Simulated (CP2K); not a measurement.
**GeH4S (Ge(SH)H3): PM3**

What is the vertical ionisation energy of GeH4S (Ge(SH)H3) at PM3? 

Program for the calculation: CP2K 2026.2.

2 further runs of the same task are left out: 1 that didn't finish, 1 set aside as unsound or not needed.

### 1 The structure to begin with

The species is GeH4S (6 atoms), meant as a singlet with charge 0. As SMILES, `[H][Ge]([H])([H])[SH]`. The shape comes from GFN2-xTB, which is rough for such elements, and wasn't checked as a minimum.

Bond lengths: Ge1–S2 2.194 Å, S2–H3 1.327 Å, Ge1–H4 1.492 Å, Ge1–H5 1.501 Å, Ge1–H6 1.501 Å. Angles: Ge1–S2–H3 94.3°, S2–Ge1–H4 107.2°, S2–Ge1–H5 110.9°, S2–Ge1–H6 110.5°, H4–Ge1–H5 109.9°, H4–Ge1–H6 109.6°, H5–Ge1–H6 108.7°.

### 2 A single-point energy at PM3

run.inp reads:

```
&GLOBAL
   PROJECT_NAME run
   RUN_TYPE ENERGY
   PRINT_LEVEL MEDIUM
&END GLOBAL

&FORCE_EVAL
   METHOD Quickstep
   &DFT
      ! Quickstep
      &QS
         METHOD PM3
         EPS_DEFAULT 1.0E-10
         &SE
            &COULOMB
               CUTOFF [angstrom] 50
               RC_RANGE [angstrom] 0
            &END COULOMB
            &EXCHANGE
               CUTOFF [angstrom] 50
               RC_RANGE [angstrom] 0
            &END EXCHANGE
         &END SE
      &END QS
      &POISSON
         PERIODIC NONE
         POISSON_SOLVER ANALYTIC
      &END POISSON
      ! self-consistent field
      &SCF
         SCF_GUESS ATOMIC
         EPS_SCF 1.0E-07
         MAX_SCF 100
         ADDED_MOS 2
         &DIAGONALIZATION
            ALGORITHM STANDARD
         &END DIAGONALIZATION
         &MIXING
            METHOD DIRECT_P_MIXING
            ALPHA 0.4
         &END MIXING
      &END SCF
      ! extra output
      &PRINT
         &MOMENTS
            PERIODIC F
            REFERENCE COM
            MAX_MOMENT 1
         &END MOMENTS
         &MO ON
            ENERGIES T
            OCCUPATION_NUMBERS T
            NDIGITS 6
            &EACH
               QS_SCF 0
            &END EACH
            ADD_LAST NUMERIC
         &END MO
         &HIRSHFELD OFF
         &END HIRSHFELD
      &END PRINT
   &END DFT
   &SUBSYS
      ! vacuum box
      &CELL
         ABC 10.7 10.4 10.9
         PERIODIC NONE
      &END CELL
      &COORD
         Ge     5.273805     5.209905     4.553065
         S      5.333135     5.242185     6.746295
         H      4.013305     5.274635     6.882195
         H      6.686695     5.197375     4.073765
         H      4.564275     6.419805     4.017805
         H      4.564945     3.980195     4.063685
      &END COORD
   &END SUBSYS
&END FORCE_EVAL
```

The run is started by

```bash
OMP_NUM_THREADS=1 cp2k.psmp run.inp > run.out
```

The log of the run, cut to the lines that bear on the results:

```text
CP2K| version string:                                       CP2K version 2026.2
[...]
 GLOBAL| Method name                                                        CP2K
[...]
 GLOBAL| Run type                                                         ENERGY
[...]
                             - Atoms:                                          6
[...]
                             - Spherical basis functions:                     12
[...]
 Number of electrons:                                                         14
[...]
     1 P_Mix/Diag. 0.40E+00    0.0     0.94133311       -10.0279560915 -1.00E+01
[...]
    17 DIIS/Diag.  0.50E-07    0.0     0.00000008       -12.2986054041 -1.88E-13
  *** SCF run converged in    17 steps ***
  Core-core repulsion energy [eV]:                            367.60409880989943
  Core Hamiltonian energy [eV]:                              -491.38224701329983
  Two-electron integral energy [eV]:                         -421.76784869592166
  Electronic energy [eV]:                                    -702.26617136126060
  Total energy [eV]:                                         -334.66207255136123
  Atomic reference energy [eV]:                               335.56051293558136
  Heat of formation [kcal/mol]:                                20.71852909594193
[...]
 SE_DIPOLE| Moment [Debye]          1.26386155      -0.01320490       1.29755425
 SE_DIPOLE| Derivative [a.u.]       0.00000000       0.00000000       0.00000000
 ENERGY| Total FORCE_EVAL ( QS ) energy [hartree]            -12.298605404102885
[...]
```

It took 0.4 s on 1 thread of Arm Neoverse N1, shared host; peak memory 0.14 GiB.

### 3 The doublet cation, same level

mol.inp reads:

```
&FORCE_EVAL
   METHOD Quickstep
   &DFT
      CHARGE 1
      MULTIPLICITY 2
      LSD T
      &QS
         METHOD PM3
         EPS_DEFAULT 1.0E-10
         &SE
            &COULOMB
               CUTOFF [angstrom] 50
               RC_RANGE [angstrom] 0
            &END COULOMB
            &EXCHANGE
               CUTOFF [angstrom] 50
               RC_RANGE [angstrom] 0
            &END EXCHANGE
         &END SE
      &END QS
      &POISSON
         PERIODIC NONE
         POISSON_SOLVER ANALYTIC
      &END POISSON
      &SCF
         SCF_GUESS ATOMIC
         EPS_SCF 1.0E-07
         MAX_SCF 80
         ADDED_MOS 4
         &DIAGONALIZATION
            ALGORITHM STANDARD
         &END DIAGONALIZATION
         &MIXING
            METHOD DIRECT_P_MIXING
            ALPHA 0.4
         &END MIXING
      &END SCF
      &PRINT
         &MOMENTS
            PERIODIC F
            REFERENCE COM
            MAX_MOMENT 1
         &END MOMENTS
         &MO ON
            ENERGIES T
            OCCUPATION_NUMBERS T
            NDIGITS 6
            &EACH
               QS_SCF 0
            &END EACH
            ADD_LAST NUMERIC
         &END MO
         &HIRSHFELD OFF
         &END HIRSHFELD
      &END PRINT
   &END DFT
   &SUBSYS
      &CELL
         ABC 10.7 10.4 10.9
         PERIODIC NONE
      &END CELL
      &COORD
         Ge     5.273805     5.209905     4.553065
         S      5.333135     5.242185     6.746295
         H      4.013305     5.274635     6.882195
         H      6.686695     5.197375     4.073765
         H      4.564275     6.419805     4.017805
         H      4.564945     3.980195     4.063685
      &END COORD
   &END SUBSYS
&END FORCE_EVAL

&GLOBAL
   PROJECT_NAME mol
   RUN_TYPE ENERGY
   PRINT_LEVEL MEDIUM
&END GLOBAL
```

The run is started by

```bash
OMP_NUM_THREADS=1 cp2k.psmp -i mol.inp > mol.out 2>&1
```

The log of the run, cut to the lines that bear on the results:

```text
CP2K| version string:                                       CP2K version 2026.2
[...]
 GLOBAL| Method name                                                        CP2K
[...]
 GLOBAL| Run type                                                         ENERGY
[...]
                             - Atoms:                                          6
[...]
                             - Spherical basis functions:                     12
[...]
 Number of electrons:                                                          7
[...]
     1 P_Mix/Diag. 0.40E+00    0.0     0.47420224        -9.6435732026 -9.64E+00
[...]
    45 DIIS/Diag.  0.79E-07    0.0     0.00000010       -11.9622476323 -8.53E-14
  *** SCF run converged in    45 steps ***
  Core-core repulsion energy [eV]:                            367.60409880989943
  Core Hamiltonian energy [eV]:                              -453.72296497821338
  Two-electron integral energy [eV]:                         -478.78089188232229
  Electronic energy [eV]:                                    -693.11341091937447
  Total energy [eV]:                                         -325.50931210947516
  Atomic reference energy [eV]:                               335.56051293558136
  Heat of formation [kcal/mol]:                               231.78621578282329
[...]
 SE_DIPOLE| Moment [Debye]          1.49797009      -0.07491541      -3.05588566
 SE_DIPOLE| Derivative [a.u.]       0.00000000       0.00000000       0.00000000
 ENERGY| Total FORCE_EVAL ( QS ) energy [hartree]            -11.962247632291847
[...]
```

Run time: 0.54 s. Hardware: 1 thread of Arm Neoverse N1, shared host; peak memory 0.14 GiB.

### 4 Results

At PM3:

```
                                          quantity           value
                       singlet GeH4S: total energy    -12.29861 Eh
                      singlet GeH4S: dipole moment          1.81 D
                        singlet GeH4S: HOMO energy        -9.50 eV
                        singlet GeH4S: LUMO energy        -2.03 eV
                      singlet GeH4S: HOMO–LUMO gap         7.47 eV
                  singlet GeH4S: heat of formation   20.7 kcal/mol
                      doublet cation: total energy    -11.96225 Eh
doublet cation: HOMO energy (highest over α and β)       -16.43 eV
 doublet cation: LUMO energy (lowest over α and β)        -8.82 eV
                 doublet cation: heat of formation  231.8 kcal/mol
vertical ionisation energy (to the doublet cation)        9.153 eV
```

**Reading.** Removing an electron at fixed nuclei costs 9.15 eV (211 kcal/mol).
